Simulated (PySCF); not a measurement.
# C₃H₁₁NOSi₂: runs on many settings, part 2 of 2

PySCF 2.14.0. Atoms count from 0. Earlier steps stand in the parts before.

## (5) J couplings: PBE0/6-31G

The job: settings as JSON, then the geometry in Å.

```
{"job": {"kind": "j", "xc": "PBE0", "basis": "6-31G"}, "charge": 0, "multiplicity": 1}
C      2.401112     0.715720     0.519727
O      1.703125    -0.333308     1.115122
Si     1.145846    -1.696446     0.425503
C     -0.012721    -1.379188    -1.030362
C     -0.982593    -0.467293    -1.081972
Si    -1.478990     0.713993     0.297831
N     -2.833192     1.551034    -0.376956
H      1.851986     1.118454    -0.335078
H      2.530687     1.502579     1.264388
H      3.385102     0.382642     0.178501
H      2.256311    -2.506291    -0.102993
H      0.508893    -2.281945     1.596292
H      0.142551    -2.002729    -1.908285
H     -1.556620    -0.379524    -2.001617
H     -0.512004     1.785361     0.548048
H     -1.751405    -0.040392     1.532659
H     -3.572234     1.014260    -0.802064
H     -3.234613     2.309390     0.149601
```

Level: PBE0/6-31G indirect spin-spin coupling, non-relativistic, gas phase.

The log of the run:

```text
coarse grid: 15480 points
cycle   1  E = -829.1240703267  dE =  7.761e-01  |g| = 7.586e-01  |ddm| = 3.823e+00
cycle   2  E = -828.9564443638  dE =  1.676e-01  |g| = 1.186e+00  |ddm| = 1.971e+00
cycle   3  E = -829.2460844915  dE = -2.896e-01  |g| = 1.152e-01  |ddm| = 1.319e+00
cycle   4  E = -829.2487673033  dE = -2.683e-03  |g| = 4.522e-02  |ddm| = 1.583e-01
cycle   5  E = -829.2492519094  dE = -4.846e-04  |g| = 1.155e-02  |ddm| = 5.349e-02
cycle   6  E = -829.2492846379  dE = -3.273e-05  |g| = 3.219e-03  |ddm| = 1.381e-02
cycle   7  E = -829.2492874754  dE = -2.837e-06  |g| = 1.112e-03  |ddm| = 4.676e-03
final grid: 138768 points
cycle   8  E = -829.1724266213  dE = -4.685e-06  |g| = 1.060e-02  |ddm| = 1.882e-02
cycle   9  E = -829.1724022646  dE =  2.436e-05  |g| = 1.512e-02  |ddm| = 2.245e-02
cycle  10  E = -829.1724517093  dE = -4.944e-05  |g| = 1.329e-03  |ddm| = 1.378e-02
cycle  11  E = -829.1724521413  dE = -4.321e-07  |g| = 1.407e-04  |ddm| = 1.486e-03
cycle  12  E = -829.1724521451  dE = -3.705e-09  |g| = 9.234e-05  |ddm| = 2.578e-04
cycle  13  E = -829.1724521471  dE = -2.060e-09  |g| = 2.322e-05  |ddm| = 9.876e-05
cycle  14  E = -829.1724521473  dE = -1.578e-10  |g| = 9.031e-06  |ddm| = 3.641e-05
converged SCF energy = -829.1724521473

Indirect spin-spin couplings (Hz)
  i      j    bonds     total        FC       PSO       DSO        SD
  0 C    1 O    1     11.541    12.812    -1.121    -0.151         -
  0 C    2 Si   2      3.000     2.631     0.383     0.052    -0.066
  0 C    3 C    3      0.018     0.022    -0.004     0.000         -
  0 C    5 Si   5     -0.495    -0.496    -0.002    -0.014     0.016
  0 C    7 H    1    148.110   146.718     0.444     0.947         -
  0 C    8 H    1    156.659   155.384     0.406     0.870         -
  0 C    9 H    1    147.143   145.762     0.486     0.895         -
  0 C   10 H    3     -0.005     0.104     0.021    -0.130         -
  0 C   11 H    3      6.876     7.333     0.049    -0.506         -
  0 C   12 H    4     -0.300    -0.177     0.057    -0.181         -
  0 C   14 H    6      0.876     0.629    -0.068     0.315         -
  1 O    2 Si   1    -27.101   -21.689    -5.606     0.072     0.121
  1 O    3 C    2     -1.101    -1.108     0.001     0.005         -
  1 O    4 C    3     -0.406    -0.469     0.067    -0.005         -
  1 O    5 Si   4      0.226     0.250    -0.024     0.022    -0.023
  1 O    7 H    2     -2.015    -1.386    -0.665     0.035         -
  1 O    8 H    2    -10.003    -9.206    -0.832     0.035         -
  1 O    9 H    2     -2.488    -1.868    -0.678     0.058         -
  1 O   10 H    2     -3.536    -3.652    -0.020     0.136         -
  1 O   11 H    2    -18.254   -18.203    -0.044    -0.008         -
  1 O   12 H    3     -0.818    -1.036     0.021     0.197         -
  1 O   13 H    4      0.421     0.296    -0.015     0.139         -
  1 O   14 H    5     -0.607    -0.481     0.049    -0.175         -
  1 O   15 H    5     -0.758    -0.719     0.067    -0.106         -
  2 Si   3 C    1    -65.948   -66.176     1.384    -0.121    -1.035
  2 Si   4 C    2      2.869     3.468    -0.427     0.000    -0.172
  2 Si   5 Si   3      6.818     6.797     0.055     0.014    -0.047
  2 Si   7 H    3     -1.478    -1.556     0.032     0.050    -0.003
  2 Si   8 H    3    -11.787   -11.867    -0.176     0.383    -0.127
  2 Si   9 H    3     -0.482    -0.610     0.051     0.099    -0.023
  2 Si  10 H    1   -186.234  -187.063     1.577    -0.416    -0.332
  2 Si  11 H    1   -223.453  -224.247     1.599    -0.433    -0.372
  2 Si  12 H    2     -8.353    -8.733     0.306     0.078    -0.003
  2 Si  13 H    3    -17.654   -17.753    -0.161     0.243     0.017
  2 Si  14 H    4      1.457     1.484    -0.055     0.014     0.014
  2 Si  15 H    4      0.676     0.728     0.007    -0.116     0.057
  3 C    4 C    1     67.822    76.650    -9.040     0.212         -
  3 C    5 Si   2     -0.255    -0.043    -0.136     0.002    -0.078
  3 C    6 N    3     -2.133    -2.079    -0.058     0.025    -0.020
  3 C    7 H    4      1.101     0.846    -0.021     0.277         -
  3 C    8 H    4     -0.284    -0.117     0.075    -0.242         -
  3 C    9 H    4      0.571     0.615     0.045    -0.089         -
  3 C   10 H    2     10.539    10.743    -0.154    -0.050         -
  3 C   11 H    2      2.055     2.274    -0.043    -0.176         -
  3 C   12 H    1    155.155   154.115     0.059     0.982         -
  3 C   13 H    2    -11.999    -9.952    -1.728    -0.319         -
  3 C   14 H    3      4.438     4.600    -0.060    -0.102         -
  3 C   15 H    3      2.433     2.537    -0.091    -0.014         -
  3 C   16 H    4     -0.333    -0.242     0.081    -0.172         -
  3 C   17 H    4      1.295     1.560     0.097    -0.361         -
  4 C    5 Si   1    -73.520   -73.642     1.369    -0.116    -1.131
  4 C    6 N    2     -5.040    -5.011    -0.009    -0.006    -0.015
  4 C    7 H    5      0.166    -0.075    -0.051     0.292         -
  4 C    8 H    5     -0.152    -0.051     0.045    -0.146         -
  4 C    9 H    5     -0.152    -0.060     0.059    -0.152         -
  4 C   10 H    3      5.502     5.765     0.071    -0.335         -
  4 C   11 H    3      4.073     4.227    -0.050    -0.105         -
  4 C   12 H    2    -12.266   -10.173    -1.772    -0.321         -
  4 C   13 H    1    159.616   158.822    -0.213     1.008         -
  4 C   14 H    2     -4.377    -4.204    -0.029    -0.144         -
  4 C   15 H    2      6.572     6.753    -0.082    -0.098         -
  4 C   16 H    3      0.666     0.622    -0.069     0.112         -
  4 C   17 H    3      8.816     9.213     0.067    -0.464         -
  5 Si   6 N    1     12.429    13.959    -1.876     0.035     0.312
  5 Si   7 H    6     -0.567    -0.477     0.049    -0.197     0.058
  5 Si  11 H    4      1.351     1.386    -0.012    -0.056     0.033
  5 Si  12 H    3    -19.269   -19.417    -0.108     0.252     0.004
  5 Si  13 H    2     -1.869    -2.098     0.117     0.097     0.015
  5 Si  14 H    1   -202.857  -203.477     1.352    -0.414    -0.318
  5 Si  15 H    1   -192.731  -193.442     1.455    -0.396    -0.348
  5 Si  16 H    2      2.034     1.233     0.554     0.327    -0.080
  5 Si  17 H    2     -0.409    -1.207     0.599     0.330    -0.131
  6 N   12 H    4     -0.526    -0.572    -0.051     0.092     0.005
  6 N   13 H    3     -0.806    -0.711    -0.045    -0.069     0.019
  6 N   14 H    2     -6.184    -6.243    -0.016     0.059     0.016
  6 N   15 H    2     -0.372    -0.477    -0.057     0.142     0.020
  6 N   16 H    1    -69.359   -66.014    -2.693    -0.378    -0.274
  6 N   17 H    1    -70.581   -67.272    -2.670    -0.368    -0.271
  7 H    8 H    2    -17.514   -16.320     0.934    -2.127         -
  7 H    9 H    2    -15.731   -14.636     0.940    -2.035         -
  7 H   11 H    4     -2.096    -0.701     0.293    -1.689         -
  7 H   14 H    7      1.571    -0.096    -0.658     2.324         -
  7 H   15 H    7     -0.221     0.106     0.004    -0.331         -
  7 H   16 H    8     -0.437     0.013     0.125    -0.575         -
  7 H   17 H    8     -0.272    -0.001     0.045    -0.316         -
  8 H    9 H    2    -17.566   -16.275     0.991    -2.282         -
  8 H   10 H    4     -1.388    -0.318     0.394    -1.464         -
  8 H   11 H    4     -1.591    -0.566     0.306    -1.331         -
  8 H   12 H    5     -0.713     0.115     0.410    -1.239         -
  8 H   13 H    6     -0.602     0.010     0.308    -0.920         -
  8 H   14 H    7      0.942     0.022    -0.276     1.196         -
  8 H   15 H    7     -0.177    -0.015     0.031    -0.193         -
  8 H   16 H    8     -0.586     0.005     0.213    -0.803         -
  8 H   17 H    8     -0.235     0.003     0.070    -0.308         -
  9 H   10 H    4      1.131     0.714    -0.264     0.680         -
  9 H   11 H    4     -2.054    -0.693     0.301    -1.663         -
  9 H   12 H    5     -0.281     0.051     0.161    -0.494         -
  9 H   13 H    6     -0.537    -0.001     0.274    -0.810         -
  9 H   14 H    7     -0.250     0.008     0.311    -0.569         -
  9 H   15 H    7     -0.343     0.308     0.292    -0.943         -
  9 H   16 H    8     -0.586     0.013     0.258    -0.857         -
  9 H   17 H    8     -0.527     0.001     0.233    -0.762         -
 10 H   11 H    2      5.764     7.659     0.091    -1.986         -
 10 H   12 H    3      1.110     0.740    -0.063     0.434         -
 10 H   13 H    4      1.090     1.923     0.319    -1.153         -
 10 H   14 H    5     -0.931    -0.111     0.174    -0.994         -
 10 H   15 H    5     -0.967    -0.055     0.152    -1.064         -
 10 H   16 H    6     -0.644    -0.011     0.182    -0.815         -
 10 H   17 H    6     -0.790    -0.026     0.217    -0.981         -
 11 H   12 H    3      2.516     3.672     0.349    -1.506         -
 11 H   13 H    4     -3.396    -2.533     0.329    -1.192         -
 11 H   14 H    5      0.998     1.343     0.035    -0.380         -
 11 H   15 H    5      1.114     0.022    -0.304     1.397         -
 11 H   16 H    6     -0.443    -0.067     0.105    -0.481         -
 11 H   17 H    6     -0.653    -0.124     0.153    -0.682         -
 12 H   13 H    3     19.463    19.942    -0.525     0.046         -
 12 H   14 H    4     -3.653    -2.789     0.328    -1.191         -
 12 H   15 H    4     -2.956    -2.146     0.343    -1.153         -
 12 H   16 H    5     -0.357    -0.002     0.198    -0.552         -
 13 H   14 H    3      2.102     3.190     0.331    -1.418         -
 13 H   15 H    3      2.280     3.557     0.411    -1.687         -
 13 H   16 H    4      0.916    -0.050    -0.372     1.338         -
 13 H   17 H    4     -1.407    -0.265     0.485    -1.627         -
 14 H   15 H    2      8.479    10.028     0.041    -1.590         -
 14 H   16 H    3      9.993    12.298     0.572    -2.877         -
 14 H   17 H    3      0.418     0.731     0.013    -0.326         -
 15 H   16 H    3     -2.822    -1.838     0.200    -1.184         -
 15 H   17 H    3     -2.558    -1.664     0.175    -1.069         -
 16 H   17 H    2    -13.171   -11.236     2.399    -4.334         -
```

It took 13 s on 1 thread of AMD EPYC 9R45, shared host; peak memory 0.75 GiB.

This basis has no tight s functions, so the Fermi-contact terms are rough.

A choice of the couplings up to four bonds, sorted by the number of bonds, with means over like pairs; isotopes 13C, 1H, 15N, 17O, 29Si:

```csv
pair,bonds,J (Hz),Fermi contact (Hz),dihedral (°)
Si2–H10,1,-204.8,-205.7,–
Si5–H14,1,-197.8,-198.5,–
C4–H13,1,159.6,158.8,–
C3–H12,1,155.2,154.1,–
C0–H7,1,150.6,149.3,–
C4–Si5,1,-73.5,-73.6,–
N6–H16,1,-70.0,-66.6,–
C3–C4,1,67.8,76.7,–
Si2–C3,1,-65.9,-66.2,–
H7–H8,2,-16.9,-15.7,–
H16–H17,2,-13.2,-11.2,–
C4–H12,2,-12.3,-10.2,–
C3–H13,2,-12.0,-10.0,–
O1–H10,2,-10.9,-10.9,–
H14–H15,2,8.5,10.0,–
Si2–H12,2,-8.4,-8.7,–
C3–H10,2,6.3,6.5,–
H10–H11,2,5.8,7.7,–
H12–H13,3,19.5,19.9,-1
Si5–H12,3,-19.3,-19.4,179
Si2–H13,3,-17.7,-17.8,178
Si2–Si5,3,6.8,6.8,-2
C4–H10,3,4.8,5.0,–
C4–H16,3,4.7,4.9,–
Si2–H7,3,-4.6,-4.7,–
C0–H10,3,3.4,3.7,–
C3–H14,3,3.4,3.6,–
H12–H14,4,-3.3,-2.5,–
H10–H13,4,-1.2,-0.3,–
Si2–H14,4,1.1,1.1,–
```

The spin-dipole term was solved for some atoms only; pairs without it lack that part.

The response was solved for the nuclei of C, H, N, Si alone, so couplings that need other nuclei can be missing.

Quadrupole couplings from the field gradients of the same density:

```csv
atom,isotope,eQq/h (MHz),η
O1,17O,-10.2,0.39
N6,14N,-4.445,0.24
```

Shifts (PBE0/pcSseg-1, scaled to CDCl3 for protons on carbon, raw for the others) and these couplings together give the proton spectrum at 600 MHz below.

1H NMR δ 7.23 (dtt, J = 19.5, 2.2, 1.2 Hz, 1H), 6.82 (dtt, J = 19.5, 3.3, 1.8 Hz, 1H), 5.20 (dd, J = 3.3, 2.2 Hz, 2H), 5.00 (sext, J = 1.2 Hz, 2H), 3.58 (t, J = 1.0 Hz, 3H), 0.00 (br s, 2H). The letters are first-order; like nuclei with unlike couplings give more lines.

## (6) Shielding tensors: BLYP/ANO-RCC-VDZP

Same as in step 5 but for these lines:

```diff
@@ -1,2 +1,2 @@
-{"job": {"kind": "j", "xc": "PBE0", "basis": "6-31G"}, "charge": 0, "multiplicity": 1}
+{"job": {"kind": "nmr", "xc": "BLYP", "basis": "ANO-RCC-VDZP", "pop": true}, "charge": 0, "multiplicity": 1}
 C      2.401112     0.715720     0.519727
```

Level: GIAO BLYP/ANO-RCC-VDZP NMR shielding, non-relativistic, gas phase.

The log of the run:

```text
coarse grid: 15480 points
cycle   1  E = -829.4065512859  dE =  6.208e-01  |g| = 1.037e+00  |ddm| = 5.646e+00
cycle   2  E = -828.4622529013  dE =  9.443e-01  |g| = 2.308e+00  |ddm| = 3.792e+00
cycle   3  E = -829.6163838396  dE = -1.154e+00  |g| = 3.294e-01  |ddm| = 3.082e+00
cycle   4  E = -829.6372612372  dE = -2.088e-02  |g| = 1.468e-01  |ddm| = 4.895e-01
cycle   5  E = -829.6417875376  dE = -4.526e-03  |g| = 5.149e-02  |ddm| = 2.043e-01
cycle   6  E = -829.6422760371  dE = -4.885e-04  |g| = 2.808e-02  |ddm| = 7.589e-02
cycle   7  E = -829.6424994034  dE = -2.234e-04  |g| = 6.115e-03  |ddm| = 3.548e-02
cycle   8  E = -829.6425083354  dE = -8.932e-06  |g| = 1.802e-03  |ddm| = 8.047e-03
final grid: 138768 points
cycle   9  E = -829.6410575149  dE = -2.632e-05  |g| = 1.080e-02  |ddm| = 5.076e-02
cycle  10  E = -829.6409965465  dE =  6.097e-05  |g| = 1.956e-02  |ddm| = 3.015e-02
cycle  11  E = -829.6410841825  dE = -8.764e-05  |g| = 2.896e-03  |ddm| = 2.050e-02
cycle  12  E = -829.6410860511  dE = -1.869e-06  |g| = 4.987e-04  |ddm| = 3.504e-03
cycle  13  E = -829.6410861091  dE = -5.804e-08  |g| = 2.421e-04  |ddm| = 8.018e-04
cycle  14  E = -829.6410861247  dE = -1.551e-08  |g| = 6.836e-05  |ddm| = 3.082e-04
cycle  15  E = -829.6410861258  dE = -1.180e-09  |g| = 1.695e-05  |ddm| = 8.184e-05
cycle  16  E = -829.6410861259  dE = -6.503e-11  |g| = 5.443e-06  |ddm| = 2.248e-05
converged SCF energy = -829.6410861259

GIAO shielding tensors (ppm)
atom      isotropic    diamagn.    paramagn.     s11        s22        s33       span
  0 C      130.506     238.378    -107.872    102.658    109.549    179.309     76.651
  1 O      311.160     389.169     -78.009    265.303    317.159    351.019     85.715
  2 Si     436.482     892.682    -456.199    394.107    419.323    496.016    101.909
  3 C       34.066     245.344    -211.278    -72.916     16.902    158.212    231.128
  4 C       24.985     246.497    -221.513    -84.726     10.040    149.639    234.365
  5 Si     441.713     892.245    -450.533    409.369    412.685    503.084     93.714
  6 N      248.549     299.138     -50.590    214.637    256.908    274.100     59.463
  7 H       28.002      33.972      -5.970     24.137     27.226     32.644      8.507
  8 H       28.052      30.156      -2.105     24.806     25.739     33.609      8.803
  9 H       28.243      28.482      -0.238     24.583     25.977     34.170      9.586
 10 H       26.505      30.870      -4.365     23.024     24.929     31.561      8.537
 11 H       26.718      33.087      -6.369     24.131     24.815     31.208      7.077
 12 H       24.545      30.356      -5.811     22.021     25.023     26.592      4.571
 13 H       24.298      31.258      -6.960     20.613     24.834     27.446      6.833
 14 H       26.727      35.443      -8.716     22.814     26.625     30.742      7.928
 15 H       26.001      33.927      -7.926     21.719     26.179     30.106      8.387
 16 H       32.081      29.630       2.451     25.322     28.781     42.141     16.819
 17 H       31.916      29.285       2.631     24.667     28.318     42.765     18.099
```

Run time: 1.7 min. Hardware: 1 thread of AMD EPYC 9R45, shared host; peak memory 0.73 GiB.

Key values: δ C4 157.0, C3 147.9, C0 51.5, O1 17.7, H13 7.56, H12 7.31 ppm.

## (7) Run by run: NMR shifts

Shifts (ppm) of some atoms, chosen among heavy atoms and hydrogens apart, means over like atoms, with basis size and wall time:

```csv
run,C4,H12,H14,O1,Si2,Si5,N6,functions,time
PBE0/pcSseg-1,165.2,7.12,5.20,1.3,-32.9,-44.8,7.9,188,20 s
B97-D/pcSseg-1,157.2,6.98,5.24,10.3,-39.3,-49.0,9.4,188,47 s
BLYP/ANO-RCC-VDZP,157.0,7.31,5.49,17.7,-62.2,-67.4,26.2,161,1.7 min
```

## (8) Outcome

The summary covers parts 1 to 2.

| quantity | value |
| --- | --- |
| 13C shifts against TMS (PBE0/pcSseg-1) | 165.2, 155.9, 52.8 ppm |
| 1H shifts against TMS (PBE0/pcSseg-1, means over atoms taken as alike) | 7.55, 7.12, 5.20, 5.00, 3.68, 0.00 ppm |
| 17O shifts against H2O (PBE0/pcSseg-1) | 1.3 ppm |
| 29Si shifts against TMS (PBE0/pcSseg-1) | -32.9, -44.8 ppm |
| 15N shifts against NH3 (PBE0/pcSseg-1) | 7.9 ppm |
| lowest singlet (PBE0/def2-SVPD) | 5.12 eV (242 nm), f = 0.003 |
| brightest single state of those computed | state 5, 6.38 eV, f = 0.236 |
| lowest triplet | 3.92 eV |
| largest coupling of the table (PBE0/6-31G) | 1J(Si,H) Si2–H10, -204.8 Hz |
| range of the shift of Si2 | -62.2 to -32.9 ppm |

**Reading.** Single values in the summary come from the first run of each kind that ended normally (PBE0/pcSseg-1; PBE0/def2-SVPD; PBE0/6-31G), which need not be the best level. The lowest singlet, at 5.12 eV, is HOMO→LUMO 0.76, HOMO−1→LUMO 0.19 and is weak; of the 6 states computed, the strongest absorption comes from state 5 at 6.38 eV. The lowest triplet lies 1.20 eV below the lowest singlet (triplets in Tamm-Dancoff, singlets in full TDDFT). Of the pairs tabulated at PBE0/6-31G, Si2–H10 (mean over like pairs) couples most strongly (-204.8 Hz; Fermi contact -205.7 Hz). Couplings across rotatable bonds belong to this one conformer; where others are populated, the observed values are averages. Across the 3 runs the shift of Si2 moves most, between -62.2 (BLYP/ANO-RCC-VDZP) and -32.9 ppm (PBE0/pcSseg-1). Couplings from bases without tight functions are rough.
